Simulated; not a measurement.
**A two-dimensional sheet of GaN of the honeycomb type: a line through a two-coordinate scan**

How does the energy of a two-dimensional sheet of GaN of the honeycomb type (2 atoms in the cell) vary with lattice constant a of the sheet (both vectors scaled alike), at buckling: height of Ga1 above N2 = 0.286 Å?

Program: an electronic-structure code. Level of theory: DFT PBE, scalar-relativistic, plane waves, PAW. These are calculated values, not measurements.

28 further runs of the same task are left out: 28 set aside as unsound or not needed.

## Step 1: Starting point

Symmetry: P3m1, No. 156, trigonal system. The conventional cell has a = 2.971 Å, b = 2.971 Å, c = 28.000 Å, α = 90.00°, β = 90.00°, γ = 120.00°. Around Ga (site symmetry 3m) lie 3 N at 1.74 Å. Around N (site symmetry 3m) lie 3 Ga at 1.74 Å.

Coordinates:

```xyz
2
Lattice="2.9710 0.0000 0.0000 -1.4855 2.5730 0.0000 0.0000 0.0000 28.0000" Properties=species:S:1:pos:R:3 pbc="T T T"
Ga    0.0000    1.7153   14.1430
N     1.4855    0.8577   13.8570
```

This is the geometry of the first run shown, built on a cell relaxed beforehand with the same method.

## Step 2: What is varied

Atoms count from 1 in the order of the input.

The lattice constant and the buckling of a sheet are varied, nothing relaxed.

First coordinate, lattice constant a of the sheet (both vectors scaled alike): 8 values from 2.971 to 3.405 Å. Second coordinate, buckling: height of Ga1 above N2: 8 values from 0.000 to 1.000 Å.

Nothing else is relaxed. Points are written as (first, second).

## Step 3: Grid point (2.971 Å, 0.286 Å)

Along c the cell is not periodic, so the sheet has no images above or below.

File input.yaml:

```yaml
crystal:
  lattice:
    - [2.971, 0.0, 0.0]
    - [-1.4855, 2.5729614747, 0.0]
    - [0.0, 0.0, 28.0]
  atoms:
    - { symbol: Ga, position: [0.3333333333, 0.6666666667, 0.5051071429] }
    - { symbol: "N", position: [0.6666666667, 0.3333333333, 0.4948928571] }
  periodic: [true, true, false]
basis:
  ecutwfc: 420
kpoints:
  mp_grid: { grid: [12, 12, 1] }
hamiltonian:
  xc: pbe
  pseudopotentials: { kind: paw, paw: { folder: soft_1 } }
scf:
  occupations: { method: gaussian, width: 0.02 }
output:
  forces: true
  stress: true
  eigenvalues: true
```

Run with:

```console
$ dft run input.yaml --threads 1 --pin off --max-ram 3072MiB --backend cpu --events-out ev --progress --plain --runs-dir out
```

The log of the run, shortened:

```text
Warning: RAYON_NUM_THREADS=1 ignored (pool sized by the plan → 1); use --threads N
[...]
Pseudopotentials: kind: paw
Pseudopotential: Ga, paw, valence charge 13, recommended cutoff 420 eV (normal), <dir>
Pseudopotential: N, paw, valence charge 5, recommended cutoff 420 eV (normal), <dir>
Functional definition: PBE
[...]
Crystal: 2 atoms, lattice volume = 214.040 Å³
Basis set: ecut = 420 eV, 4077 PW (Γ), exchange–correlation on 40×40×384 points (8 copies of the dense FFT grid, shifted against one another)
Bands: 13, of which v1, the nominal top of the filled ones, is band 9 counted from 1 (8 counted from 0)
Symmetry: 6 space group operations
Space group: P3m1 (ITA 156), of the structure as read, at distance tolerance 6.0e-5 Å
k-points: 19 of 144 (time reversal used)
[...]
SCF iter   1: F=—  HF=-4169.810806 eV  |F-HF|=—  |Δ(HF+E_count)|=         —  Δρ=6.54e-2  dr2=1.22e1  ethr=3.10e-3  ⟨swp⟩=10.5  Hψ=2232  notcnv=0
[...]
SCF iter  10: F=-4166.391317 eV  HF=-4166.391317 eV  |F-HF|=4.67e-9  |Δ(HF+E_count)|=   1.54e-7  Δρ=2.35e-6  dr2=1.35e-8  ethr=5.56e-10  ⟨swp⟩=10.1  Hψ=2340  notcnv=0
[...]
SCF converged after 10 iterations
Free energy (F): -4166.391317 eV
[...]
E sigma→0 (E₀):  -4166.391317 eV
Fermi energy:    -3.770475 eV
[...]
--- Forces (eV/Å), atoms counted from 1 ---
  atom   1  Ga    -0.00000000    -0.00000000    -0.26381457
  atom   2  N     -0.00000000    -0.00000000     0.26401292
[...]
--- 2D stress c σ (N/m, compression-positive) ---
       20.481152       0.000000       0.000000
       -0.000000      20.481152       0.000000
        0.000000       0.000000       0.000000
  P = ½ c Tr σ = 20.4812 N/m
--- Band table (eV; the first three rows and the last of 19) ---
  k-point 0: bands = ["-21.4688", "-18.5537", "-18.5537", "-17.9714", "-17.9714", "-17.4540", "-8.7382", "-4.8043", "-4.8043", "-2.7367 (-2.7367°)", "-0.8843 (-0.9569°?)", "-0.2822", "0.5253"]
[...]
  ° read free of the cell's end (the report's vacuum.weakly_bound_levels)
  °? not known for the slab's own: over its row's bound_up_to_ev there, or no deeper under its free states than its continued_xc_part_ev in size
```

Wall time 13 s (1 thread of Arm Neoverse N1, shared host); peak memory 0.36 GiB.

From the log: gap on the mesh 2.07 eV; ionisation potential 3.86 eV (top face), 5.75 eV (bottom face); electron affinity 1.79 eV (top face), 3.69 eV (bottom face).

## Step 4: Grid point (3.033 Å, 0.286 Å)

input.yaml: that of step 3 with these lines changed.

```diff
@@ -2,4 +2,4 @@
   lattice:
-    - [2.971, 0.0, 0.0]
-    - [-1.4855, 2.5729614747, 0.0]
+    - [3.033, 0.0, 0.0]
+    - [-1.5165, 2.6266550497, 0.0]
     - [0.0, 0.0, 28.0]
```

Run with:

```console
$ dft run input.yaml --threads 1 --pin off --max-ram 3072MiB --backend cpu --events-out ev --progress --plain --runs-dir out
```

The log of the run, shortened:

```text
Warning: RAYON_NUM_THREADS=1 ignored (pool sized by the plan → 1); use --threads N
[...]
[... 4 set-up lines as earlier in the session ...]
[...]
Crystal: 2 atoms, lattice volume = 223.066 Å³
Basis set: ecut = 420 eV, 4305 PW (Γ), exchange–correlation on 48×48×384 points (8 copies of the dense FFT grid, shifted against one another)
Bands: 13, of which v1, the nominal top of the filled ones, is band 9 counted from 1 (8 counted from 0)
[... 1 set-up line as earlier in the session ...]
Space group: P3m1 (ITA 156), of the structure as read, at distance tolerance 6.1e-5 Å
k-points: 19 of 144 (time reversal used)
[...]
SCF iter   1: F=—  HF=-4169.943151 eV  |F-HF|=—  |Δ(HF+E_count)|=         —  Δρ=6.23e-2  dr2=1.17e1  ethr=3.10e-3  ⟨swp⟩=9.8  Hψ=2153  notcnv=0
[...]
SCF converged after 10 iterations
Free energy (F): -4166.728536 eV
[...]
E sigma→0 (E₀):  -4166.728536 eV
Fermi energy:    -3.951063 eV
[...]
--- Forces (eV/Å), atoms counted from 1 ---
  atom   1  Ga    -0.00000000    -0.00000000    -0.57973990
  atom   2  N      0.00000000    -0.00000000     0.57986521
[...]
--- 2D stress c σ (N/m, compression-positive) ---
       13.308559       0.000000       0.000000
        0.000000      13.308559       0.000000
        0.000000       0.000000       0.000000
  P = ½ c Tr σ = 13.3086 N/m
--- Band table (eV; the first three rows and the last of 19) ---
  k-point 0: bands = ["-21.1807", "-18.5786", "-18.5786", "-18.1130", "-18.1130", "-17.5792", "-8.5586", "-5.0518", "-5.0518", "-2.8504 (-2.8504°)", "-0.9104 (-0.9481°)", "-0.3160", "0.4986"]
[...]
  ° read free of the cell's end (the report's vacuum.weakly_bound_levels)
  °? not known for the slab's own: over its row's bound_up_to_ev there, or no deeper under its free states than its continued_xc_part_ev in size
```

It took 14 s on 1 thread of Arm Neoverse N1, shared host; peak memory 0.39 GiB.

This gives gap on the mesh 2.20 eV; ionisation potential 4.14 eV (top face), 5.96 eV (bottom face); electron affinity 1.94 eV (top face), 3.76 eV (bottom face).

## Step 5: Grid point (3.095 Å, 0.286 Å)

input.yaml: that of step 4 with these lines changed.

```diff
@@ -2,4 +2,4 @@
   lattice:
-    - [3.033, 0.0, 0.0]
-    - [-1.5165, 2.6266550497, 0.0]
+    - [3.095, 0.0, 0.0]
+    - [-1.5475, 2.6803486247, 0.0]
     - [0.0, 0.0, 28.0]
```

Run with:

```console
$ dft run input.yaml --threads 1 --pin off --max-ram 3072MiB --backend cpu --events-out ev --progress --plain --runs-dir out
```

The log of the run, shortened:

```text
[...]
SCF converged after 10 iterations
Free energy (F): -4166.939762 eV
[...]
E sigma→0 (E₀):  -4166.939762 eV
Fermi energy:    -4.135192 eV
[...]
--- Forces (eV/Å), atoms counted from 1 ---
  atom   1  Ga     0.00000000     0.00000000    -0.80964269
  atom   2  N     -0.00000000     0.00000000     0.80907782
[...]
--- 2D stress c σ (N/m, compression-positive) ---
        7.488079       0.000000       0.000000
        0.000000       7.488079       0.000000
        0.000000       0.000000       0.000000
  P = ½ c Tr σ = 7.4881 N/m
--- Band table (eV; the first three rows and the last of 19) ---
  k-point 0: bands = ["-20.9176", "-18.6241", "-18.6241", "-18.2577", "-18.2577", "-17.7030", "-8.3905", "-5.2657", "-5.2657", "-3.0048", "-0.9669 (-0.9828°)", "-0.3494", "0.4669"]
[...]
  ° read free of the cell's end (the report's vacuum.weakly_bound_levels)
  °? not known for the slab's own: over its row's bound_up_to_ev there, or no deeper under its free states than its continued_xc_part_ev in size
```

Run time: 14 s. Hardware: 1 thread of Arm Neoverse N1, shared host; peak memory 0.39 GiB.

Read from this run: gap on the mesh 2.26 eV; ionisation potential 4.39 eV (top face), 6.14 eV (bottom face); electron affinity 2.13 eV (top face), 3.88 eV (bottom face).

## Step 6: The run at (3.157 Å, 0.286 Å)

input.yaml: that of step 5 with these lines changed.

```diff
@@ -2,4 +2,4 @@
   lattice:
-    - [3.095, 0.0, 0.0]
-    - [-1.5475, 2.6803486247, 0.0]
+    - [3.157, 0.0, 0.0]
+    - [-1.5785, 2.7340421998, 0.0]
     - [0.0, 0.0, 28.0]
```

Run with:

```console
$ dft run input.yaml --threads 1 --pin off --max-ram 3072MiB --backend cpu --events-out ev --progress --plain --runs-dir out
```

The log of the run, shortened:

```text
[...]
SCF converged after 11 iterations
Free energy (F): -4167.045525 eV
[...]
E sigma→0 (E₀):  -4167.045525 eV
Fermi energy:    -4.323737 eV
[...]
--- Forces (eV/Å), atoms counted from 1 ---
  atom   1  Ga    -0.00000000     0.00000000    -0.96835406
  atom   2  N      0.00000000     0.00000000     0.96826076
[...]
--- 2D stress c σ (N/m, compression-positive) ---
        2.795588      -0.000000       0.000000
        0.000000       2.795588       0.000000
        0.000000       0.000000       0.000000
  P = ½ c Tr σ = 2.7956 N/m
--- Band table (eV; the first three rows and the last of 19) ---
  k-point 0: bands = ["-20.6805", "-18.6877", "-18.6877", "-18.4047", "-18.4047", "-17.8223", "-8.2340", "-5.4497", "-5.4497", "-3.2033", "-1.0359 (-1.0423°)", "-0.3665", "0.4350"]
[...]
  ° read free of the cell's end (the report's vacuum.weakly_bound_levels)
```

It took 14 s on 1 thread of Arm Neoverse N1, shared host; peak memory 0.39 GiB.

Read from this run: gap on the mesh 2.24 eV; ionisation potential 4.61 eV (top face), 6.28 eV (bottom face); electron affinity 2.37 eV (top face), 4.03 eV (bottom face).

## Step 7: Point (3.219 Å, 0.286 Å)

input.yaml: that of step 6 with these lines changed.

```diff
@@ -2,4 +2,4 @@
   lattice:
-    - [3.157, 0.0, 0.0]
-    - [-1.5785, 2.7340421998, 0.0]
+    - [3.219, 0.0, 0.0]
+    - [-1.6095, 2.7877357748, 0.0]
     - [0.0, 0.0, 28.0]
```

Run with:

```console
$ dft run input.yaml --threads 1 --pin off --max-ram 3072MiB --backend cpu --events-out ev --progress --plain --runs-dir out
```

The log of the run, shortened:

```text
Warning: RAYON_NUM_THREADS=1 ignored (pool sized by the plan → 1); use --threads N
[...]
[... 4 set-up lines as earlier in the session ...]
[...]
Crystal: 2 atoms, lattice volume = 251.264 Å³
Basis set: ecut = 420 eV, 4989 PW (Γ), exchange–correlation on 48×48×384 points (8 copies of the dense FFT grid, shifted against one another)
Bands: 13, of which v1, the nominal top of the filled ones, is band 9 counted from 1 (8 counted from 0)
[... 1 set-up line as earlier in the session ...]
Space group: P3m1 (ITA 156), of the structure as read, at distance tolerance 6.3e-5 Å
k-points: 19 of 144 (time reversal used)
[...]
SCF iter   1: F=—  HF=-4169.806620 eV  |F-HF|=—  |Δ(HF+E_count)|=         —  Δρ=5.50e-2  dr2=1.07e1  ethr=3.10e-3  ⟨swp⟩=8.8  Hψ=2047  notcnv=0
[...]
SCF iter  11: F=-4167.063557 eV  HF=-4167.063557 eV  |F-HF|=1.63e-9  |Δ(HF+E_count)|=   9.39e-8  Δρ=6.55e-7  dr2=1.66e-9  ethr=5.56e-10  ⟨swp⟩=10.2  Hψ=1864  notcnv=0
[...]
SCF converged after 11 iterations
Free energy (F): -4167.063557 eV
[...]
E sigma→0 (E₀):  -4167.063557 eV
Fermi energy:    -4.450693 eV
[...]
--- Forces (eV/Å), atoms counted from 1 ---
  atom   1  Ga    -0.00000000    -0.00000000    -1.06915221
  atom   2  N      0.00000000     0.00000000     1.06909874
[...]
--- 2D stress c σ (N/m, compression-positive) ---
       -0.955055       0.000000       0.000000
        0.000000      -0.955055       0.000000
        0.000000       0.000000       0.000000
  P = ½ c Tr σ = -0.9551 N/m
--- Band table (eV; the first three rows and the last of 19) ---
  k-point 0: bands = ["-20.4697", "-18.7641", "-18.7641", "-18.5503", "-18.5503", "-17.9313", "-8.0877", "-5.6071", "-5.6071", "-3.4430", "-1.1091 (-1.1118°)", "-0.3709", "0.3995"]
[...]
  ° read free of the cell's end (the report's vacuum.weakly_bound_levels)
```

Wall time 15 s (1 thread of Arm Neoverse N1, shared host); peak memory 0.39 GiB.

This gives gap on the mesh 2.02 eV; ionisation potential 4.67 eV (top face), 6.25 eV (bottom face); electron affinity 2.65 eV (top face), 4.24 eV (bottom face).

## Step 8: Changed: mp_grid.shift [0.5, 0.5, 0.0], ecutwfc left out

input.yaml: that of step 7 with these lines changed.

```diff
@@ -9,6 +9,4 @@
   periodic: [true, true, false]
-basis:
-  ecutwfc: 420
 kpoints:
-  mp_grid: { grid: [12, 12, 1] }
+  mp_grid: { grid: [12, 12, 1], shift: [0.5, 0.5, 0.0] }
 hamiltonian:
@@ -20,3 +18,3 @@
   forces: true
+  eigenvalues: true
   stress: true
-  eigenvalues: true
```

Run with:

```console
$ dft run input.yaml --threads 1 --pin off --max-ram 3072MiB --backend cpu --events-out ev --progress --plain --runs-dir out
```

The log of the run, shortened:

```text
Warning: crystal.symmetry: narrowed to the stabiliser of the k-point mesh — unitary ops 6 → 2; excluded 4 operations that carry a point of the 12×12×1 mesh (shift [0.5, 0.5, 0]) off the mesh (the run samples exactly the mesh kpoints.mp_grid names, as under crystal.symmetry.detect: false, [...]
Warning: RAYON_NUM_THREADS=1 ignored (pool sized by the plan → 1); use --threads N
[...]
[... 4 set-up lines as earlier in the session ...]
[...]
Crystal: 2 atoms, lattice volume = 251.264 Å³
Basis set: ecut = 420 eV, 4989 PW (Γ), exchange–correlation on 48×48×384 points (8 copies of the dense FFT grid, shifted against one another)
Bands: 13, of which v1, the nominal top of the filled ones, is band 9 counted from 1 (8 counted from 0)
Symmetry: 2 space group operations
k-points: 42 of 144 (time reversal used)
[...]
SCF iter   1: F=—  HF=-4169.806606 eV  |F-HF|=—  |Δ(HF+E_count)|=         —  Δρ=5.50e-2  dr2=1.07e1  ethr=3.10e-3  ⟨swp⟩=8.8  Hψ=4561  notcnv=0
[...]
SCF iter  11: F=-4167.063572 eV  HF=-4167.063572 eV  |F-HF|=5.98e-8  |Δ(HF+E_count)|=   1.43e-7  Δρ=5.40e-6  dr2=8.96e-8  ethr=5.56e-10  ⟨swp⟩=8.4  Hψ=4368  notcnv=0
[...]
SCF converged after 11 iterations
Free energy (F): -4167.063572 eV
[...]
E sigma→0 (E₀):  -4167.063572 eV
Fermi energy:    -4.406537 eV
[...]
--- Forces (eV/Å), atoms counted from 1 ---
  atom   1  Ga    -0.00009202     0.00005313    -1.06926155
  atom   2  N      0.00009147    -0.00005281     1.06916839
[...]
--- 2D stress c σ (N/m, compression-positive) ---
       -0.954121       0.000024       0.000000
        0.000024      -0.954093       0.000000
        0.000000       0.000000       0.000000
  P = ½ c Tr σ = -0.9541 N/m
--- Band table (eV; the first three rows and the last of 42) ---
  k-point 0: bands = ["-20.4337", "-18.7675", "-18.7521", "-18.5554", "-18.5498", "-17.8994", "-8.0165", "-6.0695", "-5.7092", "-3.1413", "-0.9674 (-0.9710°)", "-0.2631", "0.4737"]
[...]
  ° read free of the cell's end (the report's vacuum.weakly_bound_levels)
```

Run time: 32 s. Hardware: 1 thread of Arm Neoverse N1, shared host; peak memory 0.46 GiB.

| run | ending | energy change | gap (eV) | force (eV/Å) | cycles | time |
| --- | --- | --- | --- | --- | --- | --- |
| step 7 | converged | 0 | 2.02 | 1.07 | 11 | 15 s |
| variant | converged | 0.0 meV/atom | 2.16 | 1.07 | 11 | 32 s |

Changing the k-point mesh moves the energy by 0.0 meV/atom, and the gap on the mesh goes from 2.02 to 2.16 eV. Sampling errors of the energy have no fixed sign. A gap read on a mesh depends on which points the mesh holds, and a coarse mesh shifts the density too. Cost: 32 s against 15 s.

## Step 9: Grid point (3.281 Å, 0.286 Å)

input.yaml: that of step 7 with these lines changed.

```diff
@@ -2,4 +2,4 @@
   lattice:
-    - [3.219, 0.0, 0.0]
-    - [-1.6095, 2.7877357748, 0.0]
+    - [3.281, 0.0, 0.0]
+    - [-1.6405, 2.8414293498, 0.0]
     - [0.0, 0.0, 28.0]
```

Run with:

```console
$ dft run input.yaml --threads 1 --pin off --max-ram 3072MiB --backend cpu --events-out ev --progress --plain --runs-dir out
```

The log of the run, shortened:

```text
[...]
SCF converged after 10 iterations
Free energy (F): -4167.009042 eV
[...]
E sigma→0 (E₀):  -4167.009042 eV
Fermi energy:    -4.592095 eV
[...]
--- Forces (eV/Å), atoms counted from 1 ---
  atom   1  Ga    -0.00000000     0.00000000    -1.12259733
  atom   2  N      0.00000000     0.00000000     1.12271444
[...]
--- 2D stress c σ (N/m, compression-positive) ---
       -3.921396      -0.000000      -0.000000
       -0.000000      -3.921396      -0.000000
        0.000000       0.000000       0.000000
  P = ½ c Tr σ = -3.9214 N/m
--- Band table (eV; the first three rows and the last of 19) ---
  k-point 0: bands = ["-20.2873", "-18.8508", "-18.8508", "-18.6934", "-18.6934", "-18.0256", "-7.9519", "-5.7409", "-5.7409", "-3.7164", "-1.1774 (-1.1787°)", "-0.3667", "0.3582"]
[...]
  ° read free of the cell's end (the report's vacuum.weakly_bound_levels)
```

Run time: 14 s. Hardware: 1 thread of Arm Neoverse N1, shared host; peak memory 0.4 GiB.

Read from this run: gap on the mesh 1.75 eV; ionisation potential 4.71 eV (top face), 6.22 eV (bottom face); electron affinity 2.96 eV (top face), 4.47 eV (bottom face).

(Continued in part 2 of 2.)
